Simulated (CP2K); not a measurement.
# UBLYP-D3(BJ)/DZVP-MOLOPT-SR-GTH (core potential) run of GeH2Cl (SMILES [Cl][GeH2])

What is the energy change on altering one bond length of GeH2Cl at UBLYP-D3(BJ)/DZVP-MOLOPT-SR-GTH (core potential)? 

Program for the calculation: CP2K 2026.2.

2 further runs of the same task are left out: 2 set aside as unsound or not needed.

## Step 1: The molecule

GeH2Cl has 4 atoms, charge 0, and is taken as a doublet. As SMILES, `[Cl][GeH2]`. The shape is that of a PBE0-D4/def2-TZVP optimisation.

Bond lengths: Cl1–Ge2 2.156 Å, Ge2–H3 1.546 Å, Ge2–H4 1.546 Å. Angles: Cl1–Ge2–H3 106.8°, Cl1–Ge2–H4 106.8°, H3–Ge2–H4 112.3°.

## Step 2: A single-point energy at UBLYP-D3(BJ)/DZVP-MOLOPT-SR-GTH (core potential)

The input, molecule.inp:

```
&GLOBAL
  PROJECT_NAME molecule
  RUN_TYPE ENERGY
  PRINT_LEVEL MEDIUM
&END GLOBAL

&FORCE_EVAL
  METHOD Quickstep
  &DFT
    BASIS_SET_FILE_NAME BASIS_MOLOPT
    POTENTIAL_FILE_NAME GTH_POTENTIALS
    CHARGE 0
    MULTIPLICITY 2
    UKS T
    &QS
      METHOD GPW
      EPS_DEFAULT 1.0E-10
    &END QS
    &MGRID
      CUTOFF 400
      REL_CUTOFF 50
      NGRIDS 4
    &END MGRID
    &POISSON
      PERIODIC NONE
      POISSON_SOLVER MULTIPOLE
    &END POISSON
    &SCF
      SCF_GUESS ATOMIC
      EPS_SCF 1.0E-06
      MAX_SCF 40
      &OT ON
        MINIMIZER DIIS
        PRECONDITIONER FULL_ALL
      &END OT
      &OUTER_SCF
        EPS_SCF 1.0E-06
        MAX_SCF 10
      &END OUTER_SCF
    &END SCF
    &XC
      &XC_FUNCTIONAL BLYP
      &END XC_FUNCTIONAL
      &VDW_POTENTIAL
        POTENTIAL_TYPE PAIR_POTENTIAL
        &PAIR_POTENTIAL
          TYPE DFTD3(BJ)
          PARAMETER_FILE_NAME dftd3.dat
          REFERENCE_FUNCTIONAL BLYP
          R_CUTOFF 15
        &END PAIR_POTENTIAL
      &END VDW_POTENTIAL
    &END XC
    &PRINT
      &MOMENTS
        PERIODIC F
        REFERENCE COM
        MAX_MOMENT 1
      &END MOMENTS
      &MO_CUBES
        NLUMO 1
        NHOMO -1
        WRITE_CUBE F
      &END MO_CUBES
      &HIRSHFELD OFF
      &END HIRSHFELD
    &END PRINT
  &END DFT
  &SUBSYS
    &CELL
      ABC [angstrom] 9.9 7.8 9.5
      PERIODIC NONE
    &END CELL
    &COORD
      Cl     3.476850     4.278150     6.003850
      Ge     5.146450     3.521850     4.868750
      H      5.112450     4.232550     3.496150
      H      6.423150     3.859250     5.672650
    &END COORD
    &KIND Cl
      BASIS_SET DZVP-MOLOPT-SR-GTH-q7
      POTENTIAL GTH-BLYP-q7
    &END KIND
    &KIND Ge
      BASIS_SET DZVP-MOLOPT-SR-GTH-q4
      POTENTIAL GTH-BLYP-q4
    &END KIND
    &KIND H
      BASIS_SET DZVP-MOLOPT-SR-GTH-q1
      POTENTIAL GTH-BLYP-q1
    &END KIND
  &END SUBSYS
&END FORCE_EVAL
```

Command:

```console
$ OMP_NUM_THREADS=1 cp2k.psmp molecule.inp > molecule.out
```

The log of the run:

```text
CP2K| version string:                                       CP2K version 2026.2
[...]
 GLOBAL| Method name                                                        CP2K
[...]
 GLOBAL| Run type                                                         ENERGY
[...]
 DFT| Spin unrestricted (spin-polarized) Kohn-Sham calculation               UKS
 DFT| Multiplicity                                                             2
[...]
 DFT| Charge                                                                   0
[...]
 FUNCTIONAL| BECKE88:
 FUNCTIONAL| LYP:
[...]
 QS| Method:                                                                 GPW
[...]
 QS| Density cutoff [a.u.]:                                                200.0
[...]
 QS| Relative density cutoff [a.u.]:                                        25.0
[...]
                             - Atoms:                                          4
[...]
                             - Spherical basis functions:                     36
[...]
 Number of electrons:                                                          7
[...]
     1 OT DIIS     0.15E+00    1.0     0.13296677       -19.1695287946 -1.92E+01
[...]
    21 OT DIIS     0.15E+00    1.1     0.00000071       -19.9848948733 -2.70E-10
  *** SCF run converged in    21 steps ***
[...]
  Overlap energy of the core charge distribution:               0.00000108242455
  Self energy of the core charge distribution:                -44.89307991581221
  Core Hamiltonian energy:                                     10.74942553973955
  Hartree energy:                                              18.86001525580734
  Exchange-correlation energy:                                 -4.69570820842471
  Dispersion energy:                                           -0.00554862700809
  Total energy:                                               -19.98489487327358
[...]
                     Mulliken Population Analysis
 #  Atom  Element  Kind  Atomic population (alpha,beta) Net charge  Spin moment
       1     Cl       1         3.703330     3.601024    -0.304354     0.102307
       2     Ge       2         2.278743     1.527836     0.193421     0.750908
       3     H        3         0.508808     0.435469     0.055723     0.073338
       4     H        3         0.509118     0.435671     0.055210     0.073447
 # Total charge and spin        7.000000     6.000000     0.000000     1.000000
[...]
  Dipole moment [Debye]
    X=  0.1607697E+01 Y= -0.5956823E+00 Z= -0.1082000E+01  Total=      2.0273757
[...]
 HOMO - LUMO gap [eV] :    3.298955
 ENERGY| Total FORCE_EVAL ( QS ) energy [hartree]            -19.984894873273582
[...]
```

Wall time 25 s (1 thread of Arm Neoverse V2, shared host); peak memory 0.8 GiB.

## Step 3: The distorted shape

The input, mol.inp:

```
&GLOBAL
  PROJECT_NAME mol
  RUN_TYPE ENERGY
  PRINT_LEVEL MEDIUM
&END GLOBAL

&FORCE_EVAL
  METHOD QUICKSTEP
  &DFT
    BASIS_SET_FILE_NAME BASIS_MOLOPT
    POTENTIAL_FILE_NAME GTH_POTENTIALS
    CHARGE 0
    MULTIPLICITY 2
    UKS T
    &QS
      METHOD GPW
      EPS_DEFAULT 1.0E-10
    &END QS
    &MGRID
      CUTOFF 400
      REL_CUTOFF 50
      NGRIDS 4
    &END MGRID
    &POISSON
      PERIODIC NONE
      POISSON_SOLVER MULTIPOLE
    &END POISSON
    &SCF
      SCF_GUESS ATOMIC
      EPS_SCF 1.0E-06
      MAX_SCF 40
      &OT ON
        MINIMIZER DIIS
        PRECONDITIONER FULL_ALL
      &END OT
      &OUTER_SCF
        EPS_SCF 1.0E-06
        MAX_SCF 10
      &END OUTER_SCF
    &END SCF
    &XC
      &XC_FUNCTIONAL BLYP
      &END XC_FUNCTIONAL
      &VDW_POTENTIAL
        POTENTIAL_TYPE PAIR_POTENTIAL
        &PAIR_POTENTIAL
          TYPE DFTD3(BJ)
          PARAMETER_FILE_NAME dftd3.dat
          REFERENCE_FUNCTIONAL BLYP
          R_CUTOFF 15
        &END PAIR_POTENTIAL
      &END VDW_POTENTIAL
    &END XC
    &PRINT
      &MOMENTS
        PERIODIC F
        REFERENCE COM
        MAX_MOMENT 1
      &END MOMENTS
      &MO_CUBES
        NLUMO 5
        NHOMO -1
        WRITE_CUBE F
      &END MO_CUBES
      &HIRSHFELD OFF
      &END HIRSHFELD
    &END PRINT
  &END DFT
  &SUBSYS
    &CELL
      ABC [angstrom] 11.3 8.4 10.4
      PERIODIC NONE
    &END CELL
    &COORD
      UNIT bohr
      Cl    -5.4775772     1.7201289     3.5935032
      Ge     0.2016338    -0.8524555    -0.2675852
      H      0.1373831     0.4905729    -2.8614233
      H      2.6142471    -0.2148619     1.2515656
    &END COORD
    &TOPOLOGY
      &CENTER_COORDINATES
      &END CENTER_COORDINATES
    &END TOPOLOGY
    &KIND Cl
      BASIS_SET DZVP-MOLOPT-SR-GTH-q7
      POTENTIAL GTH-BLYP-q7
    &END KIND
    &KIND Ge
      BASIS_SET DZVP-MOLOPT-SR-GTH-q4
      POTENTIAL GTH-BLYP-q4
    &END KIND
    &KIND H
      BASIS_SET DZVP-MOLOPT-SR-GTH-q1
      POTENTIAL GTH-BLYP-q1
    &END KIND
  &END SUBSYS
&END FORCE_EVAL
```

Command:

```console
$ OMP_NUM_THREADS=1 cp2k.psmp -i mol.inp > mol.out 2>&1
```

The log of the run:

```text
CP2K| version string:                                       CP2K version 2026.2
[...]
 GLOBAL| Method name                                                        CP2K
[...]
 GLOBAL| Run type                                                         ENERGY
[...]
 DFT| Spin unrestricted (spin-polarized) Kohn-Sham calculation               UKS
 DFT| Multiplicity                                                             2
[...]
 DFT| Charge                                                                   0
[...]
 FUNCTIONAL| BECKE88:
 FUNCTIONAL| LYP:
[...]
 QS| Method:                                                                 GPW
[...]
 QS| Density cutoff [a.u.]:                                                200.0
[...]
 QS| Relative density cutoff [a.u.]:                                        25.0
[...]
                             - Atoms:                                          4
[...]
                             - Spherical basis functions:                     36
[...]
 Number of electrons:                                                          7
[...]
     1 OT DIIS     0.15E+00    1.4     0.23775760       -18.2159341196 -1.82E+01
[...]
    24 OT DIIS     0.15E+00    1.5     0.00000059       -19.8878840810 -3.37E-09
  *** SCF run converged in    24 steps ***
[...]
  Overlap energy of the core charge distribution:               0.00000106958749
  Self energy of the core charge distribution:                -44.89307991581221
  Core Hamiltonian energy:                                     10.59663796722875
  Hartree energy:                                              19.01668497821445
  Exchange-correlation energy:                                 -4.60420361043144
  Dispersion energy:                                           -0.00392456983108
  Total energy:                                               -19.88788408104404
[...]
                     Mulliken Population Analysis
 #  Atom  Element  Kind  Atomic population (alpha,beta) Net charge  Spin moment
       1     Cl       1         3.960279     3.362946    -0.323225     0.597333
       2     Ge       2         2.036343     1.737875     0.225782     0.298468
       3     H        3         0.501543     0.449575     0.048882     0.051968
       4     H        3         0.501835     0.449604     0.048561     0.052231
 # Total charge and spin        7.000000     6.000000     0.000000     1.000000
[...]
  Dipole moment [Debye]
    X=  0.4875911E+01 Y= -0.1715435E+01 Z= -0.3243766E+01  Total=      6.1023966
[...]
 HOMO - LUMO gap [eV] :    0.229985
 ENERGY| Total FORCE_EVAL ( QS ) energy [hartree]            -19.887884081044039
[...]
```

It took 94 s on 1 thread of Arm Neoverse V2, shared host; peak memory 1 GiB.

## Step 4: Results

At UBLYP-D3(BJ)/DZVP-MOLOPT-SR-GTH (core potential):

```
                                                           quantity          value
                                          first shape: total energy   -19.98489 Eh
                                         first shape: dipole moment         2.03 D
                    first shape: HOMO energy (highest over α and β)       -5.08 eV
                     first shape: LUMO energy (lowest over α and β)       -3.62 eV
                                     first shape: dispersion energy  -14.57 kJ/mol
                                                  first shape: ⟨S²⟩          0.752
                                      distorted shape: total energy   -19.88788 Eh
                                     distorted shape: dipole moment         6.10 D
                distorted shape: HOMO energy (highest over α and β)       -5.76 eV
                 distorted shape: LUMO energy (lowest over α and β)       -5.53 eV
                                 distorted shape: dispersion energy  -10.30 kJ/mol
                                              distorted shape: ⟨S²⟩          0.791
energy change with the Cl1–Ge2 bond stretched from 2.156 to 3.881 Å       2.640 eV
```

With the Cl1–Ge2 bond stretched from 2.156 to 3.881 Å the energy rises by 2.64 eV (61 kcal/mol). The first shape isn't relaxed at this level, so the change isn't measured from a minimum.
